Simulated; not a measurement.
# ZrBrCl: from a guess to a relaxed structure, part 2 of 3

Aim: relax a trial structure of ZrBrCl and see where it ends.

DFT PBE, scalar-relativistic, plane waves, PAW. The steps go on from the part before.

### 3 A loose first relaxation

input.yaml reads:

```yaml
crystal:
  lattice:
    - [3.90824231, 0.0, 0.0]
    - [-1.95412163, 3.38463693, 0.0]
    - [0.0, 0.0, 17.0]
  atoms:
    - { symbol: Zr, position: [0.0, 0.0, 0.49364706] }
    - { symbol: Br, position: [0.66666667, 0.33333333, 0.58714609] }
    - { symbol: Cl, position: [0.33333333, 0.66666667, 0.41285391] }
  periodic: [true, true, false]
basis:
  ecutwfc: 420
kpoints:
  mp_grid: { grid: [6, 6, 1] }
hamiltonian:
  xc: pbe
scf:
  occupations: { method: gaussian, width: 0.1 }
  lower_state_search: "off"
output:
  forces: true
  stress: true
  eigenvalues: true
relax:
  adjacent_minimum: "off"
  f_tol: 0.04
  max_steps: 70
  cell: { stress_2d_tol: 0.16 }
```

The run is started by

```
$ dft run input.yaml --threads 1 --pin off --max-ram 2560MiB --backend cpu --events-out ev --progress --plain --runs-dir out
```

The program printed:

```text
Warning: crystal.periodic: the lattice vector that does not repeat stood 0.000° off the slab's normal, 17.000 Å along it as the deck builds it. The run solves the slab on a vector along the normal, 29.726 Å long, with every atom where it was (on the deck's vector they left 14.04 Å outside them, and the widest stretch free of ions among them is 1.59 Å). A fractional position that the run reports is one of the run's cell, which starts as this one, and not of the deck's: it goes into a deck with that cell's vectors. The slab on that cell runs as it stands in a deck that lists each atom with its symbol and moment, types crystal.periodic and leaves out crystal.checkpoint, crystal.saddle_side, crystal.structure_sha256, crystal.space_group, crystal.setting, crystal.reduce_to_primitive, crystal.supercell, crystal.defects and each atom's wyckoff. Where those keys changed the vectors of the plane, lay the indices of each lattice_plane and lattice_line anew on these rows. Along the normal they count this vector already. An outside_sphere can name other atoms there (type this run's as sites). In the order of the run's atom list the slab is: crystal.lattice: [[3.90824231, 0.0, 0.0], [-1.95412163, 3.38463693, 0.0], [0.0, -0.0, 29.725934119999998]]; position: [0.0, 0.0, 0.28231240727785084]; position: [0.66666667, 0.33333333, 0.3357836793187376]; position: [0.33333333000000004, 0.6666666699999999, 0.236107516139513];
Warning: the atoms were moved onto the symmetric positions of the space group found under crystal.symmetry.tolerance 1.0e-5 (fractional; no operation is sought that the atoms, as they stand in a round, miss by more than twice it, and no atom is moved by as much as it), and the run uses the moved positions. Before a round's move an operation carried an atom to 3.91e-8 Å from where it should land, the largest such distance. Atom 1 (counting from 0) moved farthest, by 2.26e-8 Å; the longest move in fractions of the cell, of whichever atom, is 4.7e-4 of the tolerance, in 1 round. To run the atoms as typed, lower crystal.symmetry.tolerance until the operations that they miss are no longer found, or set crystal.symmetry.detect: false (a key that needs symmetry detection or time reversal refuses this as the deck is read). The cell that the run holds for the slab and the positions used, fractions of it, in the order of the run's atom list, to be typed as slab_cell_height_set says: crystal.lattice: [[3.9082421976446597, 2.742413778578545e-7, 0.0], [-1.95412133632233, 3.3846368901819095, 0.0], [0.0, 0.0, 29.725934119999998]]; position: [0.0, 0.0, 0.28231240727785084]; position: [0.6666666666666666, 0.33333333333333326, 0.3357836793187376]; position: [0.33333333333333337, 0.6666666666666666, 0.236107516139513]; The lattice was moved too: crystal.lattice misses the space group found at crystal.symmetry.tolerance 1.0e-5 in a digit that the deck types, which is why this is a warning: making the lattice exact moves one of its numbers by a whole unit of that number's last typed decimal, or more. The operation that it misses by the most changes a squared length by the fraction 2.81e-7. The run uses the lattice that is a stretch of the typed one, with no rotation, onto the one that keeps every operation to a double's rounding (on a very oblique basis the stretch itself rounds by more); the deck's lattice vector that moved farthest moved by 2.96e-7 Å. To run the lattice as typed, set crystal.symmetry.tolerance under 4.07e-8, the least fraction by which an operation that the lattice misses changes a squared length (the same key also sets how far an atom may lie from its image, so lowering it can lose operations that the atoms keep only within it), or set crystal.symmetry.detect: false, as for the atoms. crystal.lattice made exact, in Å and degrees: [[3.9082421976446597, 2.742413778578545e-7, 0.0], [-1.95412133632233, 3.3846368901819095, 0.0], [0.0, 0.0, 29.725934119999998]]. It is of the cell that the run set for the slab: pasted over the deck's crystal.lattice together with the atoms' positions on it (this notice's atoms.positions_frac where the atoms moved, else slab_cell_height_set's deck.positions_frac) it runs the same cell (given as lengths and angles, that cell in the form's own orientation, a rigid turn of the misfit's size from the one run here, for which a checkpoint.post_process_only pass over this run's state can be refused: where this run relaxes nothing, give such a pass this deck's own crystal.lattice, as typed; behind a relaxation, as crystal.lattice, the state's own cell, identity.cell in its checkpoint.json), and a matrix so pasted ends this notice, except on a very skew basis of the lattice, where the rounding of the pasted numbers themselves can read as a misfit: the cell is then moved again, and that move is told again. The lattice as run is in this notice's lattice.as_run_ang field (Run.prep()["deck_notices"] in Python, the deck_notice line of an events file, deck_notices of dft run --dry-run=json, or deck_notices in record.json in the deck's checkpoint.write directory).
Warning: RAYON_NUM_THREADS=1 ignored (pool sized by the plan → 1); use --threads N
crystal.periodic: the lattice vector that does not repeat stood 0.000° off the slab's normal, 17.000 Å along it as the deck builds it. The run solves the slab on a vector along the normal, 29.726 Å long, with every atom where it was (on the deck's vector they left 14.04 Å outside them, and the widest stretch free of ions among them is 1.59 Å). A fractional position that the run reports is one of the run's cell, which starts as this one, and not of the deck's: it goes into a deck with that cell's vectors. The slab on that cell runs as it stands in a deck that lists each atom with its symbol and moment, types crystal.periodic and leaves out crystal.checkpoint, crystal.saddle_side, crystal.structure_sha256, crystal.space_group, crystal.setting, crystal.reduce_to_primitive, crystal.supercell, crystal.defects and each atom's wyckoff. Where those keys changed the vectors of the plane, lay the indices of each lattice_plane and lattice_line anew on these rows. Along the normal they count this vector already. An outside_sphere can name other atoms there (type this run's as sites). In the order of the run's atom list the slab is: crystal.lattice: [[3.90824231, 0.0, 0.0], [-1.95412163, 3.38463693, 0.0], [0.0, -0.0, 29.725934119999998]]; position: [0.0, 0.0, 0.28231240727785084]; position: [0.66666667, 0.33333333, 0.3357836793187376]; position: [0.33333333000000004, 0.6666666699999999, 0.236107516139513];
Engine: dft, x86_64-unknown-linux-gnu
Pseudopotentials: kind: paw
Pseudopotential: Zr, paw, valence charge 12, recommended cutoff 420 eV (normal), Zr.paw
Pseudopotential: Br, paw, valence charge 7, recommended cutoff 420 eV (normal), Br.paw
Pseudopotential: Cl, paw, valence charge 7, recommended cutoff 420 eV (normal), Cl.paw
Functional definition: PBE
  parameter kappa = 0.804
  parameter beta = 0.06672455060314922
  exchange = pbe_x(kappa = kappa, mu = beta*pi^2/3)
  correlation = pbe_c(beta = beta)
Crystal: 3 atoms, lattice volume = 393.214 Å³
Basis set: ecut = 420 eV, 7791 PW (Γ), exchange–correlation on 54×54×400 points (8 copies of the dense FFT grid, shifted against one another)
Bands: 17, of which v1, the nominal top of the filled ones, is band 13 counted from 1 (12 counted from 0)
Symmetry: 6 space group operations
Space group: P3m1 (ITA 156), of the structure as read, at distance tolerance 7.3e-5 Å
k-points: 7 of 36 (time reversal used)
Non-local potential: Zr, projectors of the file, l = 0: 3, l = 1: 2, l = 2: 2, l = 3: 2
Non-local potential: Br, projectors of the file, l = 0: 2, l = 1: 2, l = 2: 2
Non-local potential: Cl, projectors of the file, l = 0: 2, l = 1: 2, l = 2: 2
PAW form: soft (Blöchl's): semilocal exchange-correlation on the pseudo side does not see the compensation charge
PAW one-centre angular grid: Zr, 590 points (default); XC on 64 Gauss nodes
PAW one-centre angular grid: Br, 110 points (default); XC on 64 Gauss nodes
PAW one-centre angular grid: Cl, 110 points (default); XC on 64 Gauss nodes
Initial density: superposition of atomic densities (neutral atoms: chi_scale 0, normalization atom), corrected by the library's trained network
Initial wavefunctions: pseudopotential atomic-orbital guess
Functional: x = pbe(κ = 0.804, μ = 0.2195149727645171), c = pbe(β = 0.06672455060314922)
SCF iter   1: F=—  HF=-8049.961328 eV  |F-HF|=—  |Δ(HF+E_count)|=         —  Δρ=1.44e-3  dr2=1.13e-2  ethr=1.77e-3  ⟨swp⟩=10.7  Hψ=968  notcnv=0
preconditioner: auto → LDOS  [insulator: Δε(μ)=0.228 eV  Ē_g=6.613 eV  σ=0.100 eV  W_gap=0.81  n_scr=16 (ndim 8)  ℏωp=7.0 eV  f_vac=0.776  D(μ)=1.43/eV (n_scr^D=6)  ε∞_Penn≈2.1  β→1.0]
SCF iter   2: F=—  HF=-8049.963378 eV  |F-HF|=—  |Δ(HF+E_count)|=   2.05e-3  Δρ=5.86e-4  dr2=2.38e-3  ethr=4.36e-5  ⟨swp⟩=3.7  Hψ=319  notcnv=0
SCF iter   3: F=—  HF=-8049.963075 eV  |F-HF|=—  |Δ(HF+E_count)|=   3.03e-4  Δρ=2.51e-4  dr2=5.90e-4  ethr=9.17e-6  ⟨swp⟩=2.4  Hψ=206  notcnv=0
SCF iter   4: F=—  HF=-8049.962990 eV  |F-HF|=—  |Δ(HF+E_count)|=   8.53e-5  Δρ=8.11e-5  dr2=3.98e-5  ethr=2.27e-6  ⟨swp⟩=2.9  Hψ=202  notcnv=0
SCF iter   5: F=—  HF=-8049.962972 eV  |F-HF|=—  |Δ(HF+E_count)|=   1.75e-5  Δρ=2.24e-5  dr2=3.64e-6  ethr=1.53e-7  ⟨swp⟩=3.1  Hψ=227  notcnv=0
SCF iter   6: F=—  HF=-8049.962974 eV  |F-HF|=—  |Δ(HF+E_count)|=   1.52e-6  Δρ=6.86e-6  dr2=2.49e-7  ethr=1.40e-8  ⟨swp⟩=3.4  Hψ=246  notcnv=0
SCF iter   7: F=-8049.962974 eV  HF=-8049.962974 eV  |F-HF|=4.13e-8  |Δ(HF+E_count)|=   1.12e-7  Δρ=1.38e-6  dr2=6.43e-9  ethr=3.85e-10  ⟨swp⟩=11.4  Hψ=764  notcnv=0
SCF 1 converged in 7 iterations: F = -8049.962974 eV  dr2 = 6.43e-9
relax step   1: F+E_penalty+E_count = -8049.96297404 eV  Δ(F+E_penalty+E_count) = +0.000e0 eV  max|allowed force component| = 6.588e-1 eV/Å  Δτ_max = 0.0000 Å  P = -3.015 N/m  Ω = 393.214 Å³  fix = [c, alpha, beta]  reactions: c -0.000 N/m  (7 SCF iters, dr2 threshold 1.00e-7 eV, accepted)
Crystal: 3 atoms, lattice volume = 372.054 Å³
Basis set: ecut = 420 eV, 7287 PW (Γ), exchange–correlation on 54×54×400 points (8 copies of the dense FFT grid, shifted against one another)
Initial density: handed on by an earlier stage of this run
Initial wavefunctions: those handed on with the density
iter 1 solved again at ethr=2.80e-4 eV; its pass at ethr=3.10e-3 eV (dr2=7.27e-2 eV) is discarded
SCF iter   1: F=—  HF=-8050.215235 eV  |F-HF|=—  |Δ(HF+E_count)|=         —  Δρ=4.20e-3  dr2=7.29e-2  ethr=2.80e-4  ⟨swp⟩=2.3  Hψ=1134  notcnv=0
preconditioner: auto → LDOS  [metal: Δε(μ)=0.084 eV  Ē_g=6.506 eV  σ=0.100 eV  W_gap=0.44  n_scr=16 (ndim 8)  ℏωp=7.2 eV  f_vac=0.760  D(μ)=2.20/eV (n_scr^D=8)  β→1.0]
SCF iter   2: F=—  HF=-8050.204534 eV  |F-HF|=—  |Δ(HF+E_count)|=   1.07e-2  Δρ=1.09e-3  dr2=4.07e-3  ethr=2.80e-4  ⟨swp⟩=2.4  Hψ=198  notcnv=0
SCF iter   3: F=—  HF=-8050.205591 eV  |F-HF|=—  |Δ(HF+E_count)|=   1.06e-3  Δρ=4.20e-4  dr2=2.03e-3  ethr=1.56e-5  ⟨swp⟩=3.3  Hψ=275  notcnv=0
SCF iter   4: F=—  HF=-8050.205341 eV  |F-HF|=—  |Δ(HF+E_count)|=   2.49e-4  Δρ=1.83e-4  dr2=2.11e-4  ethr=7.82e-6  ⟨swp⟩=2.4  Hψ=177  notcnv=0
SCF iter   5: F=—  HF=-8050.205295 eV  |F-HF|=—  |Δ(HF+E_count)|=   4.57e-5  Δρ=5.65e-5  dr2=1.57e-5  ethr=8.11e-7  ⟨swp⟩=3.6  Hψ=263  notcnv=0
SCF iter   6: F=—  HF=-8050.205299 eV  |F-HF|=—  |Δ(HF+E_count)|=   4.01e-6  Δρ=1.47e-5  dr2=7.25e-7  ethr=6.02e-8  ⟨swp⟩=3.0  Hψ=243  notcnv=0
SCF iter   7: F=-8050.205300 eV  HF=-8050.205300 eV  |F-HF|=2.45e-7  |Δ(HF+E_count)|=   6.40e-7  Δρ=3.60e-6  dr2=4.50e-8  ethr=1.15e-9  ⟨swp⟩=11.1  Hψ=774  notcnv=0
SCF 2 converged in 7 iterations: F = -8050.205300 eV  dr2 = 4.50e-8
relax step   2: F+E_penalty+E_count = -8050.20530031 eV  Δ(F+E_penalty+E_count) = -2.423e-1 eV  max|allowed force component| = 2.679e-1 eV/Å  Δτ_max = 0.1991 Å  P = -4.903 N/m  Ω = 372.054 Å³  energy of the carried Pulay correction = +3.462e-4 eV  fix = [c, alpha, beta]  reactions: c -0.000 N/m  (7 SCF iters, dr2 threshold 3.00e-7 eV, accepted)
Crystal: 3 atoms, lattice volume = 335.694 Å³
Basis set: ecut = 420 eV, 6435 PW (Γ), exchange–correlation on 54×54×400 points (8 copies of the dense FFT grid, shifted against one another)
iter 1 solved again at ethr=9.21e-5 eV; its pass at ethr=3.10e-3 eV (dr2=2.39e-2 eV) is discarded
SCF iter   1: F=—  HF=-8050.517353 eV  |F-HF|=—  |Δ(HF+E_count)|=         —  Δρ=3.06e-3  dr2=2.42e-2  ethr=9.21e-5  ⟨swp⟩=2.1  Hψ=1229  notcnv=0
preconditioner: auto → LDOS  [insulator: Δε(μ)=0.177 eV  Ē_g=9.210 eV  σ=0.100 eV  W_gap=0.63  n_scr=16 (ndim 8)  ℏωp=8.6 eV  f_vac=0.751  D(μ)=1.94/eV (n_scr^D=8)  ε∞_Penn≈1.9  β→1.0]
SCF iter   2: F=—  HF=-8050.516555 eV  |F-HF|=—  |Δ(HF+E_count)|=   7.98e-4  Δρ=1.15e-3  dr2=8.83e-3  ethr=9.21e-5  ⟨swp⟩=2.1  Hψ=228  notcnv=0
SCF iter   3: F=—  HF=-8050.514853 eV  |F-HF|=—  |Δ(HF+E_count)|=   1.70e-3  Δρ=3.81e-4  dr2=1.13e-3  ethr=3.40e-5  ⟨swp⟩=3.0  Hψ=231  notcnv=0
SCF iter   4: F=—  HF=-8050.514710 eV  |F-HF|=—  |Δ(HF+E_count)|=   1.43e-4  Δρ=1.51e-4  dr2=9.71e-5  ethr=4.33e-6  ⟨swp⟩=3.0  Hψ=223  notcnv=0
SCF iter   5: F=—  HF=-8050.514659 eV  |F-HF|=—  |Δ(HF+E_count)|=   5.18e-5  Δρ=4.02e-5  dr2=7.12e-6  ethr=3.73e-7  ⟨swp⟩=3.9  Hψ=269  notcnv=0
SCF iter   6: F=—  HF=-8050.514662 eV  |F-HF|=—  |Δ(HF+E_count)|=   3.24e-6  Δρ=1.67e-5  dr2=1.24e-6  ethr=2.74e-8  ⟨swp⟩=2.6  Hψ=219  notcnv=0
SCF iter   7: F=-8050.514662 eV  HF=-8050.514662 eV  |F-HF|=1.38e-7  |Δ(HF+E_count)|=   8.74e-8  Δρ=5.19e-6  dr2=8.19e-8  ethr=1.15e-9  ⟨swp⟩=11.3  Hψ=777  notcnv=0
the search or the solves at the SCF's close seem to have found levels that the self-consistency loop had missed (the run counts 1). By its estimate they hold under 1e-12 electrons; where the run keeps them, the occupations were computed again with them
SCF 3 converged in 7 iterations: F = -8050.514662 eV  dr2 = 8.19e-8
relax step   3: F+E_penalty+E_count = -8050.51466201 eV  Δ(F+E_penalty+E_count) = -3.094e-1 eV  max|allowed force component| = 2.635e-1 eV/Å  Δτ_max = 0.1223 Å  P = -3.916 N/m  Ω = 335.694 Å³  energy of the carried Pulay correction = +9.883e-4 eV  fix = [c, alpha, beta]  reactions: c -0.000 N/m  (7 SCF iters, dr2 threshold 3.00e-7 eV, accepted)
[... 13 lines left out ...]
relax step   4: F+E_penalty+E_count = -8050.66010956 eV  Δ(F+E_penalty+E_count) = -1.454e-1 eV  max|allowed force component| = 1.824e-1 eV/Å  Δτ_max = 0.0845 Å  P = -0.309 N/m  Ω = 301.215 Å³  energy of the carried Pulay correction = +1.660e-3 eV  fix = [c, alpha, beta]  reactions: c -0.000 N/m  (8 SCF iters, dr2 threshold 3.00e-7 eV, accepted)
[... 11 lines left out ...]
relax step   5: F+E_penalty+E_count = -8050.66243616 eV  Δ(F+E_penalty+E_count) = -2.327e-3 eV  max|allowed force component| = 1.567e-1 eV/Å  Δτ_max = 0.0374 Å  P = +0.211 N/m  Ω = 301.422 Å³  energy of the carried Pulay correction = +1.655e-3 eV  fix = [c, alpha, beta]  reactions: c +0.000 N/m  (7 SCF iters, dr2 threshold 3.00e-7 eV, accepted)
[... 10 lines left out ...]
relax step   6: F+E_penalty+E_count = -8050.66401293 eV  Δ(F+E_penalty+E_count) = -1.577e-3 eV  max|allowed force component| = 1.441e-2 eV/Å  Δτ_max = 0.0136 Å  P = -0.023 N/m  Ω = 301.690 Å³  energy of the carried Pulay correction = +1.650e-3 eV  fix = [c, alpha, beta]  reactions: c -0.000 N/m  (6 SCF iters, dr2 threshold 3.00e-7 eV, accepted)
Basis set: ecut = 420 eV, 5871 PW (Γ), exchange–correlation on 48×48×400 points (8 copies of the dense FFT grid, shifted against one another)
Initial wavefunctions: pseudopotential atomic-orbital guess (no wavefunctions were taken with the density)
iter 1 solved again at ethr=1.98e-7 eV; its pass at ethr=3.10e-3 eV (dr2=5.14e-5 eV) is discarded
SCF iter   1: F=—  HF=-8050.663142 eV  |F-HF|=—  |Δ(HF+E_count)|=         —  Δρ=5.66e-5  dr2=1.05e-6  ethr=1.98e-7  ⟨swp⟩=6.7  Hψ=1661  notcnv=0
preconditioner: auto → LDOS  [insulator: Δε(μ)=0.159 eV  Ē_g=9.427 eV  σ=0.100 eV  W_gap=0.61  n_scr=16 (ndim 8)  ℏωp=9.1 eV  f_vac=0.748  D(μ)=2.08/eV (n_scr^D=10)  ε∞_Penn≈1.9  β→1.0]
SCF iter   2: F=—  HF=-8050.663006 eV  |F-HF|=—  |Δ(HF+E_count)|=   1.36e-4  Δρ=5.38e-6  dr2=1.00e-7  ethr=4.05e-9  ⟨swp⟩=3.0  Hψ=255  notcnv=0
SCF iter   3: F=—  HF=-8050.663006 eV  |F-HF|=—  |Δ(HF+E_count)|=  6.52e-10  Δρ=1.76e-6  dr2=1.45e-8  ethr=3.85e-10  ⟨swp⟩=3.3  Hψ=269  notcnv=0
SCF iter   4: F=—  HF=-8050.663006 eV  |F-HF|=—  |Δ(HF+E_count)|=   1.99e-8  Δρ=4.95e-7  dr2=1.20e-9  ethr=5.58e-11  ⟨swp⟩=2.9  Hψ=220  notcnv=0
SCF iter   5: F=—  HF=-8050.663006 eV  |F-HF|=—  |Δ(HF+E_count)|=   2.30e-9  Δρ=1.39e-7  dr2=2.33e-10  ethr=1.00e-12  ⟨swp⟩=12.1  Hψ=830  notcnv=0
SCF iter   6: F=-8050.663006 eV  HF=-8050.663006 eV  |F-HF|=5.77e-10  |Δ(HF+E_count)|=  6.88e-10  Δρ=9.52e-8  dr2=9.00e-11  ethr=1.00e-12  ⟨swp⟩=5.3  Hψ=450  notcnv=0
SCF 7 converged in 6 iterations: F = -8050.663006 eV  dr2 = 9.00e-11
relax step   7: F+E_penalty+E_count = -8050.66300613 eV  Δ(F+E_penalty+E_count) = +1.007e-3 eV  max|allowed force component| = 1.426e-2 eV/Å  Δτ_max = 0.0000 Å  P = -0.029 N/m  Ω = 301.690 Å³  fix = [c, alpha, beta]  reactions: c -0.000 N/m  stress off target by 2.91e-2 N/m on what of the cell is left free  SCF on the basis re-selected at this cell (its energy is not comparable with the rows above)  (6 SCF iters)
basis re-selected at this cell: Δ(F+E_penalty+E_count) = +1.007e-3 eV, ΔP = -0.006 N/m vs the last step (what re-selecting the basis moved, of the pressure what is left beyond the Pulay correction that the steps carried, after the strain that the cell walked since its last selection, with what the two solves' SCF thresholds leave and, on support functions, any second-order correction that the steps lacked; it is no measure of the basis error at this ecutwfc). The dense FFT grid was sized anew with the basis: this SCF ran on 24×24×200 points, the steps before it on 27×27×200, so part of this shift can come from that change (see relax.cell in the input reference). This SCF's stress stands 2.91e-2 N/m from its target on what of the cell is left free (relax.cell.stress_2d_tol is 1.60e-1 N/m) and its largest allowed force component is 1.43e-2 eV/Å (relax.f_tol is 4.00e-2 eV/Å): within both
SCF converged after 6 iterations
Free energy (F): -8050.663006 eV
Harris-Foulkes:  -8050.663006 eV  (|F-HF|=5.77e-10)
Internal energy: -8050.652611 eV  (E = F + TS)
E sigma→0 (E₀):  -8050.657809 eV
Entropy (-TS):   -0.010395 eV (-3.465 meV/atom)
Fermi energy:    -4.271437 eV
--- Per-component energies (eV) ---
  E_band       = -504.077151
  E_kinetic    = 628.968485
  E_local      = -35772.515712  (includes V_loc(G=0)·N_el)
  E_nonlocal   = 178.987346
  E_hartree    = 17483.301150
  E_xc         = -533.760651
  E_vxc        = -417.341638  (∫ρ·V_xc dr)
  E_paw        = -5860.034032  (= ΣΔE_a)
  E_vpaw       = -88.778329  (= ΣTr[D̂ρ^β])
  E_aug_tail   = 0.000115  (compensation charges beyond the density's cutoff)
  E_ewald      = 15824.400688
  E_smearing   = -0.010395  (= −TS)
  E_closure    = 0.000000  (closes the sum)
  Σ components = -8050.663006   (vs F -8050.663006, Δ=0.00e0)
--- Forces (eV/Å), atoms counted from 1 ---
  atom   1  Zr    -0.00000000     0.00000000    -0.01426416
  atom   2  Br     0.00000000     0.00000000     0.00756489
  atom   3  Cl     0.00000000     0.00000000     0.00669748
  max |Σ_I F_I| component: 1.80e-6 eV/Å
--- 2D stress c σ (N/m, compression-positive) ---
       -0.029078      -0.000000      -0.000000
        0.000000      -0.029078      -0.000000
       -0.000000      -0.000000      -0.000000
  P = ½ c Tr σ = -0.0291 N/m
--- Band table (eV; the first three rows and the last of 7) ---
  k-point 0: bands = ["-53.8679", "-32.0161", "-31.7164", "-31.7164", "-21.5221", "-21.0373", "-10.9196", "-9.1412", "-8.4333", "-8.4333", "-6.8777", "-6.8777", "-5.0523", "-3.5349", "-3.5349", "-1.8703", "-1.8703"]
  k-point 1: bands = ["-53.8569", "-31.9870", "-31.8339", "-31.7419", "-21.3383", "-20.9285", "-10.5552", "-9.5913", "-8.7434", "-8.5304", "-8.1175", "-7.1786", "-4.8306", "-3.8677", "-3.0680", "-2.0446", "-1.6805"]
  k-point 2: bands = ["-53.8349", "-32.0620", "-31.9266", "-31.7922", "-21.0377", "-20.5982", "-10.5189", "-10.1735", "-9.6684", "-8.9916", "-8.7972", "-7.5938", "-5.3722", "-2.8965", "-1.8957", "-1.4376", "-1.3823"]
  k-point 6: bands = ["-53.8183", "-32.0363", "-32.0257", "-31.8832", "-20.8244", "-20.2919", "-10.3473", "-10.2585", "-10.0185", "-9.5603", "-9.4133", "-9.0379", "-3.5760", "-3.5219", "-1.9806", "-1.0835", "-1.0396"]
--- Relaxed structure (6 steps of the walk, 6 accepted, 1 SCFs on fresh bases) ---
  F+E_penalty+E_count = -8050.66300613 eV   max|allowed force component| = 1.426e-2 eV/Å   (the final SCF, on the basis selected at the relaxed cell)
  cell:  # Å, volume = 301.6895 Å³
    - [3.4233164953526076, 2.4021413849359006e-7, -6.157976112376213e-80]
    - [-1.7116584557078502, 2.964678930062602, 3.0154982149579156e-80]
    - [-4.6837320416433566e-79, -5.576095594113431e-81, 29.725934119999998]
  atoms:
    - { symbol: Zr, position: [1.6554171864432972e-19, -1.3413074678092938e-26, 0.28265195735496784] }
    - { symbol: Br, position: [0.6666666666666667, 0.33333333333333326, 0.3479497606442987] }
    - { symbol: Cl, position: [0.3333333333333334, 0.6666666666666666, 0.2236018847368349] }
```

Wall time 2 min (1 thread of Intel Xeon at 2.50GHz (Skylake/Cascade Lake), shared host); peak memory 0.52 GiB.

Relaxation path:

| step | energy from step 1 (eV/cell) | largest force component (eV/Å) | area (Å²) |
| --- | --- | --- | --- |
| 1 | 0.0000 | 0.6588 | 13.228 |
| 2 | -0.2423 | 0.2679 | 12.516 |
| 3 | -0.5517 | 0.2635 | 11.293 |
| 4 | -0.6971 | 0.1824 | 10.133 |
| 5 | -0.6995 | 0.1567 | 10.140 |
| 6 | -0.7010 | 0.0144 | 10.149 |
| 7 | -0.7000 | 0.0143 | 10.149 |

Step 1 is the start. The plane-wave basis is chosen anew at step 7, where the geometry repeats and the energy can jump. The program itself set the box along c to 29.7 Å, to cut off the images.

|  | before | after |
| --- | --- | --- |
| a (Å) | 3.908 | 3.423 |
| b (Å) | 3.908 | 3.423 |
| γ (°) | 120.0 | 120.0 |
| area (Å²/atom) | 4.41 | 3.38 |
| thickness between outermost nuclei (Å) | 2.96 | 3.70 |
| shortest distance (Å) | 2.642 | 2.643 |
| layer group | p3m1 (No. 69) | p3m1 (No. 69) |

[end of part 2 of 3]
